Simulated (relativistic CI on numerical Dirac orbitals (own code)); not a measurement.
**Eu: one ion under different settings**

How much do the settings matter for Eu? One ion, several inputs.

Program: relativistic CI on numerical Dirac orbitals (own code) version 3. Level of theory: Dirac-Coulomb-Breit CI, KLI orbitals optimised for each configuration, model QED (radiative potential, 1s self-energy scaled to tabulated hydrogen-like ionisation energies), numerical settings as typed. These are calculated values, not measurements, unless marked.

**1. The atom as given**

* ion: Eu (Eu I)
* nuclear charge: 63
* electrons: 63
* isotope: A = 153

**2. The usual input**

The run's settings:

```ini
atom Eu  Z=63  charge=0  electrons=63
nucleus A=153  rms_radius_fm=5.1115
hamiltonian dirac-coulomb  breit=on  qed=on  c_scale=1
orbitals kli  potential=per-configuration
slater_scale 1
correlation none
mixing on
grid step=0.0125 r_max=259.4
scf mixing=0.4 start=green max_iterations=150 tolerance=2e-08 node_fill=0.05
configurations
  [Xe] 4f7 6s2
end
```

Run with:

```sh
python run_levels.py task.json out
```

task.json lists these runs, among others, and the program works through them in turn.

Main fields of the result record, rounded:

```text
{
  "status": "converged",
  "levels [i, E_cm, J2, conf, term, w_term, w_jj]": [
    [0, 0, 7, "4f7", "8S*", 0.9806, 0.3487],
    [1, 32816.064, 7, "4f7", "6P*", 0.8213, 0.3398],
    [2, 33197.578, 5, "4f7", "6P*", 0.8809, 0.4039],
    [3, 33585.576, 3, "4f7", "6P*", 0.9316, 0.3842],
    [4, 35568.288, 7, "4f7", "6I*", 0.9481, 0.3179],
    [5, 35826.322, 9, "4f7", "6I*", 0.9618, 0.3474],
    [6, 35990.592, 17, "4f7", "6I*", 0.9706, 0.3742],
    [7, 36045.559, 11, "4f7", "6I*", 0.973, 0.376],
    [8, 36184.26, 13, "4f7", "6I*", 0.9799, 0.4634],
    [9, 36192.197, 15, "4f7", "6I*", 0.9807, 0.4349],
    [10, 40475.588, 9, "4f7", "6D*", 0.9501, 0.3665],
    [11, 41015.039, 1, "4f7", "6D*", 0.991, 0.5056],
    [12, 41178.424, 7, "4f7", "6D*", 0.8554, 0.318],
    [13, 41205.398, 3, "4f7", "6D*", 0.9261, 0.4037],
    "... 16 more rows left out ..."
  ],
  "total_energy [Ha]": -10830.447053,
  "n_levels_all": 327,
  "overlap": 1.56597e-11,
  "scf_iterations": [55],
  "orbital_energies [Ha]": {"1s": -1774.14, "2s": -291.45, "2p1/2": -276.429, "2p3/2": -252.679, "3s": -64.4304, "3p1/2": -57.9675, "3p3/2": -53.1142, "3d3/2": -41.9681, "3d5/2": -40.9133, "4s": -13.0502, "4p1/2": -10.5524, "4p3/2": -9.49349, "4d3/2": -5.38517, "4d5/2": -5.19552, "5s": -1.94155, "5p1/2": -1.27348, "5p3/2": -1.13501, "6s": -0.442292, "4f5/2": -0.428737, "4f7/2": -0.406158},
  "configurations [conf, odd, states, E_av_Ha, breit_Ha, qed_Ha]": [
    ["4f7", 1, 3432, -10846.43139, 9.819, 6.578]
  ],
  "scf_steps of the first configuration [iteration, E_Ha, residual, outer_eigenvalue_Ha]": [
    [1, -10843.0041, 0.992, -0.193],
    [1, "-", "-", "4f5/2 not found"],
    [3, -10844.96192, 0.688, -0.1819],
    [4, -10845.80223, 0.6, -0.1745],
    [5, -10846.23774, 0.279, -0.2141],
    [6, -10846.23715, 0.28, -0.2138],
    [7, -10846.36204, 0.154, -0.3068],
    [8, -10846.35002, 0.173, -0.2917],
    [9, -10846.36117, 0.164, -0.308],
    [10, -10846.37415, 0.15, -0.3135],
    ["...", "...", "...", "..."],
    [46, -10846.4314, 0.00018, -0.4422],
    [47, -10846.43139, 0.000101, -0.4423],
    [48, -10846.43139, 2.24e-05, -0.4423],
    [49, -10846.43139, 5.4e-06, -0.4423],
    [50, -10846.43139, 2.76e-06, -0.4423],
    [51, -10846.43139, 1.57e-06, -0.4423],
    [52, -10846.43139, 5.2e-07, -0.4423],
    [53, -10846.43139, 8.11e-08, -0.4423],
    [54, -10846.43139, 3.14e-08, -0.4423],
    [55, -10846.43139, 5.36e-09, -0.4423]
  ]
}
```

Wall time 0.58 s (1 thread of Neoverse-N1, shared host).

**3. Nuclear radius 6.645, end of the grid 778.2**

The run's settings:

```ini
atom Eu  Z=63  charge=0  electrons=63
nucleus A=153  rms_radius_fm=6.6450
hamiltonian dirac-coulomb  breit=on  qed=on  c_scale=1
orbitals kli  potential=per-configuration
slater_scale 1
correlation none
mixing on
grid step=0.0125 r_max=778.2
scf mixing=0.4 start=green max_iterations=150 tolerance=2e-08 node_fill=0.05
configurations
  [Xe] 4f7 6s2
end
```

Result record:

```text
{
  "status": "converged",
  "levels [i, E_cm, J2, conf, term, w_term]": [
    [0, 0, 7, "4f7", "8S*", 0.9806],
    [1, 32816.743, 7, "4f7", "6P*", 0.8213],
    [2, 33198.269, 5, "4f7", "6P*", 0.8809],
    [3, 33586.274, 3, "4f7", "6P*", 0.9316],
    [4, 35569.032, 7, "4f7", "6I*", 0.9481],
    [5, 35827.064, 9, "4f7", "6I*", 0.9618],
    [6, 35991.304, 17, "4f7", "6I*", 0.9706],
    [7, 36046.298, 11, "4f7", "6I*", 0.973],
    "... 22 more rows left out ..."
  ],
  "total_energy [Ha]": -10830.003669,
  "n_levels_all": 327,
  "overlap": 1.56579e-11,
  "scf_iterations": [68],
  "orbital_energies [Ha]": {"1s": -1773.96, "2s": -291.426, "2p1/2": -276.43, "2p3/2": -252.68, "3s": -64.4254, "3p1/2": -57.9676, "3p3/2": -53.1145, "3d3/2": -41.9684, "3d5/2": -40.9136, "4s": -13.049, "4p1/2": -10.5525, "4p3/2": -9.49359, "4d3/2": -5.38525, "4d5/2": -5.1956, "5s": -1.94138, "5p1/2": -1.27351, "5p3/2": -1.13505, "6s": -0.442296, "4f5/2": -0.428785, "4f7/2": -0.406206},
  "configurations [conf, odd, states, E_av_Ha, breit_Ha, qed_Ha]": [
    ["4f7", 1, 3432, -10845.97921, 9.817, 6.57]
  ],
  "scf_steps of the first configuration [iteration, E_Ha, residual, outer_eigenvalue_Ha]": [
    [1, -10842.55271, 0.992, -0.193],
    [1, "-", "-", "4f5/2 not found"],
    [3, -10844.51008, 0.688, -0.1819],
    [4, -10845.35269, 0.598, -0.1745],
    [5, -10845.78569, 0.279, -0.2141],
    [6, -10845.78509, 0.28, -0.2137],
    [7, -10845.90837, 0.155, -0.3048],
    [8, -10845.89673, 0.175, -0.2901],
    [9, -10845.909, 0.162, -0.3068],
    [10, -10845.92206, 0.151, -0.3127],
    ["...", "...", "...", "..."],
    [59, -10845.97922, 8.44e-05, -0.4423],
    [60, -10845.97921, 8.73e-05, -0.4423],
    [61, -10845.97921, 1.9e-05, -0.4423],
    [62, -10845.97921, 9.09e-06, -0.4423],
    [63, -10845.97921, 1.51e-06, -0.4423],
    [64, -10845.97921, 8.7e-07, -0.4423],
    [65, -10845.97921, 2.91e-07, -0.4423],
    [66, -10845.97921, 9.26e-08, -0.4423],
    [67, -10845.97921, 2.27e-08, -0.4423],
    [68, -10845.97921, 7.7e-09, -0.4423]
  ]
}
```

It took 0.65 s on 1 thread of Neoverse-N1, shared host.

The changed nuclear radius is not that of the isotope named.

**4. End of the grid 778.2**

Changes to the settings of step 3:

```diff
@@ -1,3 +1,3 @@
 atom Eu  Z=63  charge=0  electrons=63
-nucleus A=153  rms_radius_fm=6.6450
+nucleus A=153  rms_radius_fm=5.1115
 hamiltonian dirac-coulomb  breit=on  qed=on  c_scale=1
```

Result record:

```text
{
  "status": "converged",
  "levels [i, E_cm, J2, conf, term, w_term]": [
    [0, 0, 7, "4f7", "8S*", 0.9806],
    [1, 32816.064, 7, "4f7", "6P*", 0.8213],
    [2, 33197.578, 5, "4f7", "6P*", 0.8809],
    [3, 33585.576, 3, "4f7", "6P*", 0.9316],
    [4, 35568.288, 7, "4f7", "6I*", 0.9481],
    [5, 35826.322, 9, "4f7", "6I*", 0.9618],
    [6, 35990.592, 17, "4f7", "6I*", 0.9706],
    [7, 36045.559, 11, "4f7", "6I*", 0.973],
    "... 22 more rows left out ..."
  ],
  "total_energy [Ha]": -10830.447053,
  "n_levels_all": 327,
  "overlap": 1.56585e-11,
  "scf_iterations": [56],
  "orbital_energies [Ha]": {"1s": -1774.14, "2s": -291.45, "2p1/2": -276.429, "2p3/2": -252.679, "3s": -64.4304, "3p1/2": -57.9675, "3p3/2": -53.1142, "3d3/2": -41.9681, "3d5/2": -40.9133, "4s": -13.0502, "4p1/2": -10.5524, "4p3/2": -9.49349, "4d3/2": -5.38517, "4d5/2": -5.19552, "5s": -1.94155, "5p1/2": -1.27348, "5p3/2": -1.13501, "6s": -0.442292, "4f5/2": -0.428737, "4f7/2": -0.406158},
  "configurations [conf, odd, states, E_av_Ha, breit_Ha, qed_Ha]": [
    ["4f7", 1, 3432, -10846.43139, 9.819, 6.578]
  ],
  "scf_steps of the first configuration [iteration, E_Ha, residual, outer_eigenvalue_Ha]": [
    [1, -10843.0041, 0.992, -0.193],
    [1, "-", "-", "4f5/2 not found"],
    [3, -10844.96192, 0.688, -0.1819],
    [4, -10845.80223, 0.6, -0.1745],
    [5, -10846.23774, 0.279, -0.2141],
    [6, -10846.23715, 0.28, -0.2138],
    [7, -10846.36204, 0.154, -0.3068],
    [8, -10846.35002, 0.173, -0.2917],
    [9, -10846.36117, 0.164, -0.308],
    [10, -10846.37415, 0.15, -0.3135],
    ["...", "...", "...", "..."],
    [47, -10846.43138, 0.000231, -0.4423],
    [48, -10846.43139, 5.04e-05, -0.4423],
    [49, -10846.43139, 5.15e-05, -0.4423],
    [50, -10846.4314, 1.06e-05, -0.4423],
    [51, -10846.43139, 4.17e-06, -0.4423],
    [52, -10846.43139, 2.57e-06, -0.4423],
    [53, -10846.43139, 2.99e-07, -0.4423],
    [54, -10846.43139, 9.76e-08, -0.4423],
    [55, -10846.43139, 3.72e-08, -0.4423],
    [56, -10846.43139, 4.82e-09, -0.4423]
  ]
}
```

Wall time 0.59 s (1 thread of Neoverse-N1, shared host).

**5. Potential mixing 0.2**

Changes to the settings of step 4:

```diff
@@ -7,4 +7,4 @@
 mixing on
-grid step=0.0125 r_max=778.2
-scf mixing=0.4 start=green max_iterations=150 tolerance=2e-08 node_fill=0.05
+grid step=0.0125 r_max=259.4
+scf mixing=0.2 start=green max_iterations=150 tolerance=2e-08 node_fill=0.05
 configurations
```

Result record:

```text
{
  "status": "converged",
  "levels [i, E_cm, J2, conf, term, w_term]": [
    [0, 0, 7, "4f7", "8S*", 0.9806],
    [1, 32816.064, 7, "4f7", "6P*", 0.8213],
    [2, 33197.578, 5, "4f7", "6P*", 0.8809],
    [3, 33585.576, 3, "4f7", "6P*", 0.9316],
    [4, 35568.288, 7, "4f7", "6I*", 0.9481],
    [5, 35826.322, 9, "4f7", "6I*", 0.9618],
    [6, 35990.592, 17, "4f7", "6I*", 0.9706],
    [7, 36045.559, 11, "4f7", "6I*", 0.973],
    "... 22 more rows left out ..."
  ],
  "total_energy [Ha]": -10830.447053,
  "n_levels_all": 327,
  "overlap": 1.566e-11,
  "scf_iterations": [94],
  "orbital_energies [Ha]": {"1s": -1774.14, "2s": -291.45, "2p1/2": -276.429, "2p3/2": -252.679, "3s": -64.4304, "3p1/2": -57.9675, "3p3/2": -53.1142, "3d3/2": -41.9681, "3d5/2": -40.9133, "4s": -13.0502, "4p1/2": -10.5524, "4p3/2": -9.49349, "4d3/2": -5.38517, "4d5/2": -5.19552, "5s": -1.94155, "5p1/2": -1.27348, "5p3/2": -1.13501, "6s": -0.442292, "4f5/2": -0.428737, "4f7/2": -0.406158},
  "configurations [conf, odd, states, E_av_Ha, breit_Ha, qed_Ha]": [
    ["4f7", 1, 3432, -10846.43139, 9.819, 6.578]
  ],
  "scf_steps of the first configuration [iteration, E_Ha, residual, outer_eigenvalue_Ha]": [
    [1, -10843.0041, 0.992, -0.193],
    [2, -10844.96192, 0.688, -0.1819],
    [3, -10839.29709, 2.54, -0.1741],
    [4, -10823.5244, 2.42, -0.1588],
    [5, -10822.81137, 2.53, -0.1573],
    [6, -10844.88761, 1.11, -0.2378],
    [7, -10845.90791, 0.751, -0.2205],
    [8, -10846.42368, 0.146, -0.2121],
    [9, -10846.38361, 0.313, -0.2181],
    [10, -10846.42881, 0.154, -0.2154],
    ["...", "...", "...", "..."],
    [85, -10846.43139, 1.1e-05, -0.4423],
    [86, -10846.43139, 8.52e-06, -0.4423],
    [87, -10846.4314, 2.21e-06, -0.4423],
    [88, -10846.43139, 1.01e-06, -0.4423],
    [89, -10846.43139, 4.83e-07, -0.4423],
    [90, -10846.43139, 2.52e-07, -0.4423],
    [91, -10846.43139, 1.97e-07, -0.4423],
    [92, -10846.43139, 5.01e-08, -0.4423],
    [93, -10846.43139, 2.59e-08, -0.4423],
    [94, -10846.43139, 1.98e-08, -0.4423]
  ]
}
```

It took 0.83 s on 1 thread of Neoverse-N1, shared host.

**6. Potential mixing 1.8**

Changes to the settings of step 5:

```diff
@@ -8,3 +8,3 @@
 grid step=0.0125 r_max=259.4
-scf mixing=0.2 start=green max_iterations=150 tolerance=2e-08 node_fill=0.05
+scf mixing=1.8 start=green max_iterations=98 tolerance=2e-08 node_fill=0.05
 configurations
```

Result record:

```text
{
  "status": "converged",
  "levels [i, E_cm, J2, conf, term, w_term]": [
    [0, 0, 7, "4f7", "8S*", 0.9806],
    [1, 32816.064, 7, "4f7", "6P*", 0.8213],
    [2, 33197.578, 5, "4f7", "6P*", 0.8809],
    [3, 33585.576, 3, "4f7", "6P*", 0.9316],
    [4, 35568.288, 7, "4f7", "6I*", 0.9481],
    [5, 35826.322, 9, "4f7", "6I*", 0.9618],
    [6, 35990.592, 17, "4f7", "6I*", 0.9706],
    [7, 36045.559, 11, "4f7", "6I*", 0.973],
    "... 22 more rows left out ..."
  ],
  "total_energy [Ha]": -10830.447053,
  "n_levels_all": 327,
  "overlap": 1.56597e-11,
  "scf_iterations": [71],
  "orbital_energies [Ha]": {"1s": -1774.14, "2s": -291.45, "2p1/2": -276.429, "2p3/2": -252.679, "3s": -64.4304, "3p1/2": -57.9675, "3p3/2": -53.1142, "3d3/2": -41.9681, "3d5/2": -40.9133, "4s": -13.0502, "4p1/2": -10.5524, "4p3/2": -9.49349, "4d3/2": -5.38517, "4d5/2": -5.19552, "5s": -1.94155, "5p1/2": -1.27348, "5p3/2": -1.13501, "6s": -0.442292, "4f5/2": -0.428737, "4f7/2": -0.406158},
  "configurations [conf, odd, states, E_av_Ha, breit_Ha, qed_Ha]": [
    ["4f7", 1, 3432, -10846.43139, 9.819, 6.578]
  ],
  "scf_steps of the first configuration [iteration, E_Ha, residual, outer_eigenvalue_Ha]": [
    [1, -10843.0041, 0.992, -0.193],
    [2, -10795.03613, 4.93, -0.1296],
    [3, -10841.90185, 0.963, -0.4629],
    [4, -10845.83263, 0.659, -0.2751],
    [5, -10846.42097, 0.212, -0.2782],
    [6, -10846.42079, 0.214, -0.2779],
    [7, -10846.42957, 0.129, -0.2422],
    [8, -10846.42854, 0.144, -0.2198],
    [9, -10846.42565, 0.172, -0.2588],
    [10, -10846.43126, 0.16, -0.2026],
    ["...", "...", "...", "..."],
    [62, -10846.43135, 0.000197, -0.4422],
    [63, -10846.43152, 0.000594, -0.4423],
    [64, -10846.43141, 8.31e-05, -0.4423],
    [65, -10846.4314, 1.74e-05, -0.4423],
    [66, -10846.43139, 9.32e-06, -0.4423],
    [67, -10846.43139, 4.12e-06, -0.4423],
    [68, -10846.43139, 2.08e-06, -0.4423],
    [69, -10846.43139, 2.09e-06, -0.4423],
    [70, -10846.43139, 3.22e-07, -0.4423],
    [71, -10846.43139, 1.29e-08, -0.4423]
  ]
}
```

It took 0.69 s on 1 thread of Neoverse-N1, shared host.

The value lies outside the usual range, yet the result is unchanged in this case.

**7. The runs side by side**

| setting | total energy less usual (Ha) | largest shift of a level among the lowest eight of both runs, same label and place (cm⁻¹) | SCF iterations | time | lowest level | kind of change |
| --- | --- | --- | --- | --- | --- | --- |
| usual | 0 | 0 | 55 | 0.58 s | 4f7 8S°7/2 | - |
| nuclear radius 6.645, end of the grid 778.2 | 0.443 | 0.744 | 68 | 0.65 s | 4f7 8S°7/2 | unphysical constant |
| end of the grid 778.2 | 0 | 0 | 56 | 0.59 s | 4f7 8S°7/2 | numerical |
| potential mixing 0.2 | 0 | 0 | 94 | 0.83 s | 4f7 8S°7/2 | numerical |
| potential mixing 1.8 | 0 | 0 | 71 | 0.69 s | 4f7 8S°7/2 | extreme, harmless here |

**8. Outcome**

| quantity | value |
| --- | --- |
| lowest level, usual settings | 4f7 8S°7/2 |
| total energy | -10830.4471 Ha |
| first excitation | 32816 cm⁻¹ |

**Reading.** Among the runs whose levels can be followed, they move most under «nuclear radius 6.645, end of the grid 778.2» (unphysical constant), by up to 0.744 cm⁻¹. No visible change in the result comes from «end of the grid 778.2» or «potential mixing 0.2» or «potential mixing 1.8». «Potential mixing 0.2» costs 94 SCF iterations against 55. Only the listed configurations are in the model. Near neutrality, missing correlation can shift configurations against each other by thousands of cm⁻¹.
